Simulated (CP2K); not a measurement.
**SiNH3SCl (SMILES N[SiH]([S])Cl) at AM1**

Aim: the energy difference between two shapes of SiNH3SCl at AM1, from 2 runs. 

The results are computed with CP2K 2026.2.

7 further runs of the same task are left out: 4 that didn't finish, 3 set aside as unsound or not needed.

**1. The system as given**

The species is SiNH3SCl (7 atoms), meant as a doublet with charge 0. SMILES: `N[SiH]([S])Cl`. The shape is that of a GFN2-xTB optimisation. This is one conformer, not always the lowest.

Bond lengths: N1–Si2 1.720 Å, Si2–S3 2.139 Å, Si2–Cl4 2.010 Å, N1–H5 1.006 Å, N1–H6 1.008 Å, Si2–H7 1.449 Å. Angles: N1–Si2–S3 112.2°, N1–Si2–Cl4 106.5°, S3–Si2–Cl4 109.9°, N1–Si2–H7 108.0°, S3–Si2–H7 107.8°, Cl4–Si2–H7 112.5°, Si2–N1–H5 120.0°, Si2–N1–H6 120.0°, H5–N1–H6 110.6°.

**2. The energy at AM1**

molecule.xyz reads:

```xyz
7

N      0.545430     0.243030    -0.935890
Si    -0.182410    -0.333430     0.511810
S     -2.193290     0.359770     0.739030
Cl     0.949400     0.344990     2.028410
H      0.151610    -0.000470    -1.828610
H      0.946790     1.167100    -0.965270
H     -0.217530    -1.780980     0.450520
```

calc.inp reads:

```
&GLOBAL
   PROJECT_NAME calc
   RUN_TYPE ENERGY
   PRINT_LEVEL MEDIUM
&END GLOBAL

&FORCE_EVAL
   METHOD QUICKSTEP
   &DFT
      MULTIPLICITY 2
      UKS T
      ! Quickstep
      &QS
         METHOD AM1
         EPS_DEFAULT 1.0E-10
         &SE
            &COULOMB
               CUTOFF [angstrom] 50
               RC_RANGE [angstrom] 0
            &END COULOMB
            &EXCHANGE
               CUTOFF [angstrom] 50
               RC_RANGE [angstrom] 0
            &END EXCHANGE
         &END SE
      &END QS
      &POISSON
         PERIODIC NONE
         POISSON_SOLVER ANALYTIC
      &END POISSON
      &SCF
         SCF_GUESS ATOMIC
         EPS_SCF 1.0E-06
         MAX_SCF 80
         &DIAGONALIZATION
            ALGORITHM STANDARD
         &END DIAGONALIZATION
         &MIXING
            METHOD DIRECT_P_MIXING
            ALPHA 0.4
         &END MIXING
      &END SCF
      ! extra output
      &PRINT
         &MOMENTS
            PERIODIC F
            REFERENCE COM
            MAX_MOMENT 1
         &END MOMENTS
         &MO ON
            ENERGIES T
            OCCUPATION_NUMBERS T
            NDIGITS 6
            &EACH
               QS_SCF 0
            &END EACH
            ADD_LAST NUMERIC
         &END MO
         &HIRSHFELD OFF
         &END HIRSHFELD
      &END PRINT
   &END DFT
   &SUBSYS
      &CELL
         ABC 13.1 12.9 13.9
         PERIODIC NONE
      &END CELL
      &TOPOLOGY
         COORD_FILE_NAME molecule.xyz
         COORD_FILE_FORMAT XYZ
         &CENTER_COORDINATES
         &END CENTER_COORDINATES
      &END TOPOLOGY
   &END SUBSYS
&END FORCE_EVAL
```

Run with:

```console
$ OMP_NUM_THREADS=1 cp2k.psmp -i calc.inp > calc.out 2>&1
```

What it wrote:

```text
CP2K| version string:                                       CP2K version 2026.2
[...]
 GLOBAL| Method name                                                        CP2K
[...]
 GLOBAL| Run type                                                         ENERGY
[...]
                             - Atoms:                                          7
[...]
                             - Spherical basis functions:                     19
[...]
 Number of electrons:                                                         13
[...]
     1 P_Mix/Diag. 0.40E+00    0.0     0.39400926       -29.2472817133 -2.92E+01
[...]
    46 DIIS/Diag.  0.16E-06    0.0     0.00000058       -33.1209860430 -7.96E-13
  *** SCF run converged in    46 steps ***
  Core-core repulsion energy [eV]:                           1296.20851401707250
  Core Hamiltonian energy [eV]:                             -1476.60357145920875
  Two-electron integral energy [eV]:                        -1441.74561496468732
  Electronic energy [eV]:                                   -2197.47637894155241
  Total energy [eV]:                                         -901.26786492448002
  Atomic reference energy [eV]:                               900.04433899280241
  Heat of formation [kcal/mol]:                               -28.21518050650175
[...]
 SE_DIPOLE| Moment [Debye]         -0.89901594       0.44916678       2.14466409
 SE_DIPOLE| Derivative [a.u.]       0.00000000       0.00000000       0.00000000
 ENERGY| Total FORCE_EVAL ( QS ) energy [hartree]            -33.120986043028054
[...]
```

Wall time 0.57 s (1 thread of Arm Neoverse N1, shared host); peak memory 0.14 GiB.

**3. The distorted shape**

molecule.xyz reads:

```xyz
7

N      0.567745     0.239982    -0.954597
Si    -0.210040    -0.325309     0.500265
S     -2.165225     0.366786     0.736553
Cl     0.939206     0.352021     2.046357
H      0.171467     0.005170    -1.844439
H      0.948320     1.173702    -0.967814
H     -0.194265    -1.814885     0.453422
```

mol.inp reads:

```
&FORCE_EVAL
    METHOD QUICKSTEP
    &DFT
        CHARGE 0
        MULTIPLICITY 2
        UNRESTRICTED_KOHN_SHAM T
        &QS
            METHOD AM1
            EPS_DEFAULT 1.0E-10
            &SE
                &COULOMB
                    CUTOFF [angstrom] 50
                    RC_RANGE [angstrom] 0
                &END
                &EXCHANGE
                    CUTOFF [angstrom] 50
                    RC_RANGE [angstrom] 0
                &END
            &END
        &END
        &POISSON
            PERIODIC NONE
            POISSON_SOLVER ANALYTIC
        &END
        &SCF
            SCF_GUESS ATOMIC
            EPS_SCF 1.0E-06
            MAX_SCF 80
            &DIAGONALIZATION
                ALGORITHM STANDARD
            &END
            &MIXING
                METHOD DIRECT_P_MIXING
                ALPHA 0.4
            &END
        &END
        &PRINT
            &MOMENTS
                PERIODIC F
                REFERENCE COM
                MAX_MOMENT 1
            &END
            &MO ON
                ENERGIES T
                OCCUPATION_NUMBERS T
                NDIGITS 6
                &EACH
                    QS_SCF 0
                &END
                ADD_LAST NUMERIC
            &END
            &HIRSHFELD OFF
            &END
        &END
    &END
    &SUBSYS
        &CELL
            ABC [angstrom] 13.1 13 13.9
            PERIODIC NONE
        &END
        &TOPOLOGY
            COORD_FILE_NAME molecule.xyz
            COORD_FILE_FORMAT XYZ
            &CENTER_COORDINATES
            &END
        &END
    &END
&END
&GLOBAL
    PROJECT mol
    RUN_TYPE ENERGY
    PRINT_LEVEL MEDIUM
&END
```

Run with:

```console
$ OMP_NUM_THREADS=1 cp2k.psmp -i mol.inp -o mol.out
```

What it wrote:

```text
CP2K| version string:                                       CP2K version 2026.2
[...]
 GLOBAL| Method name                                                        CP2K
[...]
 GLOBAL| Run type                                                         ENERGY
[...]
                             - Atoms:                                          7
[...]
                             - Spherical basis functions:                     19
[...]
 Number of electrons:                                                         13
[...]
     1 P_Mix/Diag. 0.40E+00    0.0     0.39962149       -29.2598446101 -2.93E+01
[...]
    41 DIIS/Diag.  0.12E-05    0.0     0.00000095       -33.1158489432  2.13E-11
  *** SCF run converged in    41 steps ***
  Core-core repulsion energy [eV]:                           1293.08189190735357
  Core Hamiltonian energy [eV]:                             -1476.05020679025847
  Two-electron integral energy [eV]:                        -1436.31952489337777
  Electronic energy [eV]:                                   -2194.20996923694747
  Total energy [eV]:                                         -901.12807732959379
  Atomic reference energy [eV]:                               900.04433899280241
  Heat of formation [kcal/mol]:                               -24.99160173292033
[...]
 SE_DIPOLE| Moment [Debye]         -0.43885000       0.44179626       2.19286419
 SE_DIPOLE| Derivative [a.u.]       0.00000000       0.00000000       0.00000000
 ENERGY| Total FORCE_EVAL ( QS ) energy [hartree]            -33.115848943216335
[...]
```

Run time: 0.57 s. Hardware: 1 thread of Arm Neoverse N1, shared host; peak memory 0.14 GiB.

**4. Summary of results**

At AM1:

```
                                           quantity           value
                          first shape: total energy    -33.12099 Eh
                         first shape: dipole moment          2.37 D
    first shape: HOMO energy (highest over α and β)        -9.27 eV
                     first shape: heat of formation  -28.2 kcal/mol
                      distorted shape: total energy    -33.11585 Eh
                     distorted shape: dipole moment          2.28 D
distorted shape: HOMO energy (highest over α and β)        -9.41 eV
                 distorted shape: heat of formation  -25.0 kcal/mol
             energy change with the atoms displaced        0.140 eV
```

**Reading.** With the atoms displaced the energy rises by 0.14 eV (13.5 kJ/mol). The first shape isn't relaxed at this level, so the change isn't measured from a minimum.
